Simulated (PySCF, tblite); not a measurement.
# C7H14Se: geometry, infrared bands and NMR shifts

Wanted: the infrared bands and NMR shifts of C7H14Se (`C=CC[C@H](C)[Se]CC`), by calculation.

The runs use tblite 0.8.0 and PySCF 2.14.0, with density-fitted response routines of our own; the level of theory stands in each step. All values are computed, except where a source is named. Atoms count from 0, in the outputs and in this text.

### Step 1. The starting structure

22 atoms, charge 0, multiplicity 1; geometry from: force field or distance geometry start.

Bonds of the start (Å): C0–C1 1.33, C1–C2 1.51, C2–C3 1.52, C3–C4 1.53, C3–Se5 1.93, Se5–C6 1.93, C6–C7 1.53, C0–H8 1.09, C0–H9 1.07, C1–H10 1.09, C2–H11 1.11, C2–H12 1.09, C3–H13 1.11, C4–H14 1.10, C4–H15 1.10, C4–H16 1.12, C6–H17 1.11, C6–H18 1.11, C7–H19 1.12, C7–H20 1.10, C7–H21 1.11.

### Step 2. Optimising the geometry with GFN2-xTB

The job: settings as JSON, then the geometry in Å.

```
{"job": {"kind": "relax", "xc": "GFN2-xTB", "basis": "xTB"}, "charge": 0, "multiplicity": 1}
C     -3.656900     0.968900     0.187400
C     -2.651200     0.133000     0.430800
C     -1.255400     0.655900     0.165500
C     -0.563500    -0.196800    -0.891100
C     -0.418100    -1.646100    -0.425100
Se     1.197300     0.532200    -1.174600
C      2.351200    -0.033900     0.271500
C      3.748900     0.540700     0.045300
H     -4.648900     0.569300     0.395800
H     -3.478800     1.957600    -0.184400
H     -2.813000    -0.874700     0.819600
H     -0.691700     0.648200     1.118400
H     -1.357800     1.674500    -0.222200
H     -1.159900    -0.229400    -1.832500
H     -0.178700    -1.607300     0.645800
H      0.407900    -2.113700    -0.987700
H     -1.368400    -2.195800    -0.629000
H      1.914600     0.339800     1.225700
H      2.412200    -1.143700     0.250700
H      3.803500     0.896100    -1.013000
H      4.485600    -0.248800     0.269200
H      3.911000     1.393600     0.731600
```

Run with:

```sh
$ OMP_NUM_THREADS=1 python probes_run.py task.json out
```

The driver reads the jobs from task.json and runs them one after another.

The program printed:

```text
step      E/eV     max force
  0    -686.80393    1.878
  1    -686.97904    1.135
  2    -687.08162    1.018
  3    -687.12450    0.788
  4    -687.15792    0.464
  5    -687.19377    0.316
  6    -687.20661    0.260
  7    -687.21791    0.250
  8    -687.22605    0.226
  9    -687.23282    0.151
 10    -687.23755    0.133
 11    -687.24201    0.179
 12    -687.24693    0.201
 13    -687.25206    0.150
 14    -687.25624    0.119
 15    -687.25919    0.103
 16    -687.26141    0.130
 17    -687.26328    0.106
 18    -687.26498    0.089
 19    -687.26662    0.082
 20    -687.26829    0.109
 21    -687.27015    0.110
 22    -687.27240    0.109
 23    -687.27510    0.110
 24    -687.27814    0.133
 25    -687.28150    0.152
 26    -687.28540    0.153
 27    -687.29017    0.148
 28    -687.29563    0.172
 29    -687.30121    0.233
 30    -687.30690    0.261
 31    -687.31247    0.229
 32    -687.31017    0.488
 33    -687.32038    0.150
 34    -687.32341    0.146
 35    -687.33224    0.149
 36    -687.33579    0.157
 37    -687.34095    0.149
 38    -687.34439    0.136
 39    -687.34746    0.107
 40    -687.35004    0.109
 41    -687.35172    0.098
 42    -687.35290    0.073
 43    -687.35391    0.077
 44    -687.35530    0.083
 45    -687.35638    0.075
 46    -687.35728    0.061
 47    -687.35795    0.052
 48    -687.35863    0.053
 49    -687.35932    0.053
 50    -687.35995    0.060
 51    -687.36045    0.065
 52    -687.36089    0.053
 53    -687.36134    0.046
 54    -687.36183    0.046
 55    -687.36234    0.044
 56    -687.36287    0.045
 57    -687.36343    0.052
 58    -687.36398    0.047
 59    -687.36445    0.057
 60    -687.36481    0.036
 61    -687.36510    0.041
 62    -687.36542    0.037
 63    -687.36580    0.050
 64    -687.36625    0.056
 65    -687.36672    0.044
 66    -687.36713    0.043
 67    -687.36751    0.042
 68    -687.36793    0.055
 69    -687.36838    0.050
 70    -687.36879    0.044
 71    -687.36910    0.036
 72    -687.36931    0.026
 73    -687.36950    0.033
 74    -687.36969    0.029
 75    -687.36988    0.030
 76    -687.37003    0.029
 77    -687.37014    0.026
 78    -687.37026    0.024
 79    -687.37040    0.025
 80    -687.37055    0.026
 81    -687.37068    0.031
 82    -687.37083    0.033
 83    -687.37103    0.032
 84    -687.37125    0.033
 85    -687.37145    0.032
 86    -687.37161    0.032
 87    -687.37178    0.028
 88    -687.37201    0.027
 89    -687.37232    0.035
 90    -687.37263    0.036
 91    -687.37290    0.036
 92    -687.37316    0.034
 93    -687.37346    0.030
 94    -687.37376    0.032
 95    -687.37399    0.028
 96    -687.37413    0.023
 97    -687.37423    0.025
 98    -687.37431    0.022
 99    -687.37437    0.016
100    -687.37440    0.013
101    -687.37443    0.012
102    -687.37447    0.009
```

Along the way: (not every step is listed)

| step | energy from step 0 (eV) | largest force (eV/Å) |
| --- | --- | --- |
| 0 | 0.0000 | 1.8782 |
| 1 | -0.1751 | 1.1354 |
| 2 | -0.2777 | 1.0180 |
| 3 | -0.3206 | 0.7881 |
| 4 | -0.3540 | 0.4644 |
| 5 | -0.3898 | 0.3157 |
| 6 | -0.4027 | 0.2598 |
| 7 | -0.4140 | 0.2504 |
| 8 | -0.4221 | 0.2261 |
| 16 | -0.4575 | 0.1299 |
| 24 | -0.4742 | 0.1334 |
| 32 | -0.5062 | 0.4883 |
| 40 | -0.5461 | 0.1089 |
| 48 | -0.5547 | 0.0534 |
| 56 | -0.5589 | 0.0455 |
| 64 | -0.5623 | 0.0562 |
| 72 | -0.5654 | 0.0262 |
| 80 | -0.5666 | 0.0260 |
| 88 | -0.5681 | 0.0273 |
| 96 | -0.5702 | 0.0229 |
| 97 | -0.5703 | 0.0251 |
| 98 | -0.5704 | 0.0215 |
| 99 | -0.5704 | 0.0157 |
| 100 | -0.5705 | 0.0129 |
| 101 | -0.5705 | 0.0121 |
| 102 | -0.5705 | 0.0095 |

Distances of close pairs at the start and the end, largest changes first:

| bond | before (Å) | after (Å) | change (Å) |
| --- | --- | --- | --- |
| C3–Se5 | 1.927 | 2.000 | +0.074 |
| Se5–C6 | 1.935 | 1.980 | +0.046 |
| C7–H19 | 1.118 | 1.089 | -0.029 |
| C4–H16 | 1.117 | 1.088 | -0.028 |
| C6–H17 | 1.114 | 1.091 | -0.023 |
| C6–H18 | 1.112 | 1.091 | -0.020 |
| C3–H13 | 1.115 | 1.095 | -0.020 |
| C7–H21 | 1.107 | 1.088 | -0.019 |

The final coordinates are the input of the step that follows.

### Step 3. Infrared spectrum with GFN2-xTB

The job: settings as JSON, then the geometry in Å.

```
{"job": {"kind": "ir", "xc": "GFN2-xTB", "basis": "xTB"}, "charge": 0, "multiplicity": 1}
C     -3.612943     0.921755     0.155080
C     -2.578032     0.212177     0.563754
C     -1.153160     0.601317     0.320176
C     -0.563961    -0.201844    -0.840991
C     -0.475027    -1.691380    -0.563077
Se     1.214381     0.542575    -1.374667
C      2.307139    -0.033305     0.173206
C      3.678512     0.610909     0.117921
H     -4.627837     0.607710     0.330746
H     -3.485185     1.853985    -0.371100
H     -2.729255    -0.721504     1.089488
H     -0.565394     0.422247     1.224168
H     -1.098980     1.664755     0.075685
H     -1.166174    -0.026312    -1.738832
H      0.036164    -1.882099     0.378934
H      0.063559    -2.198783    -1.361592
H     -1.474755    -2.117331    -0.503707
H      1.772070     0.263464     1.076242
H      2.384812    -1.121005     0.132668
H      4.189396     0.341757    -0.805055
H      4.281230     0.275343     0.960289
H      3.593030     1.694954     0.158245
```

The program printed:

```text
mode    cm-1     km/mol
  1      34.0      0.03
  2      37.7      0.28
  3      58.4      0.90
  4      67.6      0.75
  5     121.1      0.23
  6     192.4      0.65
  7     219.3      0.07
  8     225.2      0.25
  9     249.3      0.18
 10     278.5      0.07
 11     296.2      1.05
 12     384.7      0.87
 13     447.0      0.62
 14     533.5      3.88
 15     549.4     16.17
 16     674.0      4.71
 17     774.4      7.01
 18     881.2      1.49
 19     894.5      6.92
 20     918.0      6.92
 21     961.7      0.94
 22     984.3      0.19
 23    1005.6      0.60
 24    1014.7     16.69
 25    1026.3     17.10
 26    1044.3      3.12
 27    1075.3      3.35
 28    1120.3      5.11
 29    1145.4     31.41
 30    1181.8      4.26
 31    1214.7     22.46
 32    1223.0      9.79
 33    1233.4     26.40
 34    1275.8      3.23
 35    1293.9      2.54
 36    1314.3     21.91
 37    1404.4      7.68
 38    1406.0      6.06
 39    1412.8      2.78
 40    1441.4      3.18
 41    1472.3      0.39
 42    1485.3      4.97
 43    1492.0      2.16
 44    1492.6      3.89
 45    1497.4      3.59
 46    1715.4     12.81
 47    2920.0     16.01
 48    2956.9     24.59
 49    2958.6     12.60
 50    2964.3     31.48
 51    2975.3     22.63
 52    3017.0     39.91
 53    3019.1     34.09
 54    3022.5     29.20
 55    3024.6     26.60
 56    3029.0      7.91
 57    3032.2     16.66
 58    3056.6     40.67
 59    3097.4     21.25
 60    3124.9     56.04
```

The strongest bands and the atoms that carry them (share of the mass-weighted mode):

| cm⁻¹ | km/mol | atoms |
| --- | --- | --- |
| 1145 | 31.4 | C3 20 %, C2 13 %, C1 11 %, H11 11 % |
| 2964 | 31.5 | H17 62 %, H11 24 % |
| 3017 | 39.9 | H20 89 % |
| 3019 | 34.1 | H16 56 %, H14 19 %, H15 16 % |
| 3022 | 29.2 | H14 49 %, H15 41 % |
| 3025 | 26.6 | H19 78 %, H21 10 % |
| 3057 | 40.7 | H10 90 % |
| 3125 | 56.0 | H8 64 %, H9 25 % |

### Step 4. Nuclear shieldings: PBE0/pcSseg-1

Settings changed since step 3:

```diff
@@ -1,2 +1,2 @@
-{"job": {"kind": "ir", "xc": "GFN2-xTB", "basis": "xTB"}, "charge": 0, "multiplicity": 1}
+{"job": {"kind": "nmr", "xc": "PBE0", "basis": "pcSseg-1"}, "charge": 0, "multiplicity": 1}
 C     -3.612943     0.921755     0.155080
```

With the program's defaults for keys left out, this is: GIAO PBE0/pcSseg-1 NMR shielding, non-relativistic, gas phase.

The program printed:

```text
coarse grid: 78200 points
cycle   1  E = -2675.7254746221  dE = -3.985e-01  |g| = 7.660e-01  |ddm| = 4.144e+00
cycle   2  E = -2675.7301676769  dE = -4.693e-03  |g| = 5.557e-01  |ddm| = 7.274e-01
cycle   3  E = -2675.7793791078  dE = -4.921e-02  |g| = 1.267e-01  |ddm| = 4.613e-01
cycle   4  E = -2675.7830282589  dE = -3.649e-03  |g| = 3.549e-02  |ddm| = 1.701e-01
cycle   5  E = -2675.7833826958  dE = -3.544e-04  |g| = 1.012e-02  |ddm| = 4.905e-02
cycle   6  E = -2675.7834046376  dE = -2.194e-05  |g| = 1.803e-03  |ddm| = 8.806e-03
cycle   7  E = -2675.7834051972  dE = -5.596e-07  |g| = 1.163e-03  |ddm| = 2.516e-03
final grid: 166744 points
cycle   8  E = -2675.7834237021  dE =  5.484e-07  |g| = 1.992e-03  |ddm| = 3.825e-03
cycle   9  E = -2675.7834214436  dE =  2.259e-06  |g| = 3.549e-03  |ddm| = 4.439e-03
cycle  10  E = -2675.7834247251  dE = -3.282e-06  |g| = 1.413e-04  |ddm| = 2.884e-03
cycle  11  E = -2675.7834247283  dE = -3.115e-09  |g| = 1.668e-05  |ddm| = 1.118e-04
cycle  12  E = -2675.7834247283  dE = -5.002e-11  |g| = 7.810e-06  |ddm| = 2.407e-05
converged SCF energy = -2675.7834247283

GIAO shielding tensors (ppm)
atom      isotropic    diamagn.    paramagn.     s11        s22        s33       span
  0 C       62.822     252.424    -189.602    -49.662     81.191    156.938    206.600
  1 C       39.923     256.827    -216.903    -87.205     45.522    161.453    248.658
  2 C      138.666     248.032    -109.366    112.101    146.599    157.299     45.198
  3 C      136.120     249.569    -113.449    119.401    130.362    158.598     39.197
  4 C      164.201     249.436     -85.235    146.241    161.816    184.547     38.305
  5 Se    1370.430    3000.857   -1630.426    927.263   1293.794   1890.234    962.971
  6 C      162.807     250.714     -87.907    141.876    168.996    177.548     35.672
  7 C      172.702     244.051     -71.349    161.799    167.129    189.177     27.378
  8 H       26.300      27.486      -1.185     23.315     25.155     30.431      7.117
  9 H       26.232      31.375      -5.143     22.439     25.249     31.009      8.570
 10 H       25.433      31.436      -6.003     22.327     24.215     29.758      7.431
 11 H       29.206      33.103      -3.897     24.880     31.083     31.655      6.775
 12 H       28.894      33.752      -4.858     23.173     29.597     33.913     10.740
 13 H       29.310      34.210      -4.901     25.290     27.642     34.998      9.708
 14 H       30.502      32.924      -2.422     26.325     30.341     34.842      8.517
 15 H       29.951      31.328      -1.377     24.698     28.791     36.364     11.666
 16 H       29.884      31.185      -1.301     24.122     28.462     37.067     12.945
 17 H       29.147      33.752      -4.605     22.197     30.340     34.903     12.706
 18 H       28.855      32.690      -3.835     22.011     29.270     35.282     13.272
 19 H       30.476      28.015       2.461     25.318     28.893     37.218     11.901
 20 H       30.135      26.548       3.587     24.888     27.018     38.498     13.611
 21 H       30.394      28.697       1.698     25.299     29.087     36.797     11.499
```

Run time: 99 s. Hardware: 1 thread of Intel Xeon at 2.70GHz, shared host; peak memory 1.1 GiB.

The references, computed at this level on geometries of the same kind, shield at (ppm): 1H TMS 31.72, 13C TMS 186.9, 77Se Me2Se 1758. Their shielding less the atom's gives the shift. The references are single molecules in the gas phase. Atoms listed in one row are averaged.

| atoms | environment | σ (ppm) | δ (ppm) |
| --- | --- | --- | --- |
| C1 | alkene CH | 39.9 | 147.0 |
| C0 | terminal =CH2 carbon | 62.8 | 124.1 |
| C3 | sp3 CH bonded to Se | 136.1 | 50.8 |
| C2 | allylic sp3 CH2 | 138.7 | 48.3 |
| C6 | sp3 CH2 bonded to Se | 162.8 | 24.1 |
| C4 | methyl carbon | 164.2 | 22.7 |
| C7 | methyl carbon | 172.7 | 14.2 |
| H10 | hydrogen on an alkene CH | 25.43 | 6.28 |
| H9 | hydrogen on a terminal =CH2 carbon | 26.23 | 5.48 |
| H8 | hydrogen on a terminal =CH2 carbon | 26.30 | 5.42 |
| H18 | hydrogen on an sp3 CH2 bonded to Se | 28.85 | 2.86 |
| H12 | hydrogen on an allylic sp3 CH2 | 28.89 | 2.82 |
| H17 | hydrogen on an sp3 CH2 bonded to Se | 29.15 | 2.57 |
| H11 | hydrogen on an allylic sp3 CH2 | 29.21 | 2.51 |
| H13 | hydrogen on an sp3 CH bonded to Se | 29.31 | 2.41 |
| H14, H15, H16 | hydrogen on a methyl carbon | 30.11 | 1.60 |
| H19, H20, H21 | hydrogen on a methyl carbon | 30.34 | 1.38 |
| Se5 | selenium bonded to 2 C | 1370 | 388 |

The run also stored atomic charges by several schemes (e):

| atoms | Mulliken | IAO | Hirshfeld | ESP fit |
| --- | --- | --- | --- | --- |
| C0 | -0.14 | -0.32 | -0.10 | -0.57 |
| C1 | -0.25 | -0.13 | -0.04 | -0.04 |
| C2 | -0.10 | -0.26 | -0.08 | -0.11 |
| C3 | -0.41 | -0.18 | -0.03 | -0.04 |
| C4 | -0.20 | -0.42 | -0.13 | -0.49 |
| Se5 | -0.09 | 0.06 | 0.02 | -0.26 |
| C6 | -0.35 | -0.35 | -0.08 | -0.05 |
| C7 | -0.26 | -0.42 | -0.12 | -0.31 |

Mayer bond orders: C0–C1 1.99, C1–C2 1.04, C2–C3 0.95, C3–C4 0.99, C3–Se5 1.03, Se5–C6 1.00, C6–C7 1.05.

### Step 5. Results

```
                                                              quantity                                                           value
                             strongest single infrared mode (GFN2-xTB)                                            3125 cm⁻¹, 56 km/mol
                                          zero-point energy (GFN2-xTB)                                                  118.6 kcal/mol
                                13C shifts against TMS (PBE0/pcSseg-1)                  147.0, 124.1, 50.8, 48.3, 24.1, 22.7, 14.2 ppm
1H shifts against TMS (PBE0/pcSseg-1, means over atoms taken as alike)  6.28, 5.48, 5.42, 2.86, 2.82, 2.57, 2.51, 2.41, 1.60, 1.38 ppm
                             77Se shifts against Me2Se (PBE0/pcSseg-1)                                                         388 ppm
```

**Reading.** Relaxing lowered the energy by 0.571 eV in 102 steps; the close pair that moved most is C3–Se5, from 1.927 to 2.000 Å. No mode is imaginary among the 60: a minimum at this level. The strongest single mode, at 3125 cm⁻¹, moves mainly H8. Unscaled tight-binding wavenumbers are off by several per cent, some by more. Its intensities can rank the bands wrongly. The most deshielded carbon is C1 (alkene CH), at 147.0 ppm: an sp2 carbon of a C=C bond. H10 (hydrogen on an alkene CH) lies farthest downfield among hydrogen, at 6.28 ppm; olefinic region. At PBE0/pcSseg-1: The largest span, 963 ppm, is at Se5, where the paramagnetic term is -1630 ppm. Spin-orbit coupling is left out, which matters for shieldings and couplings at and beside the heavy atoms.
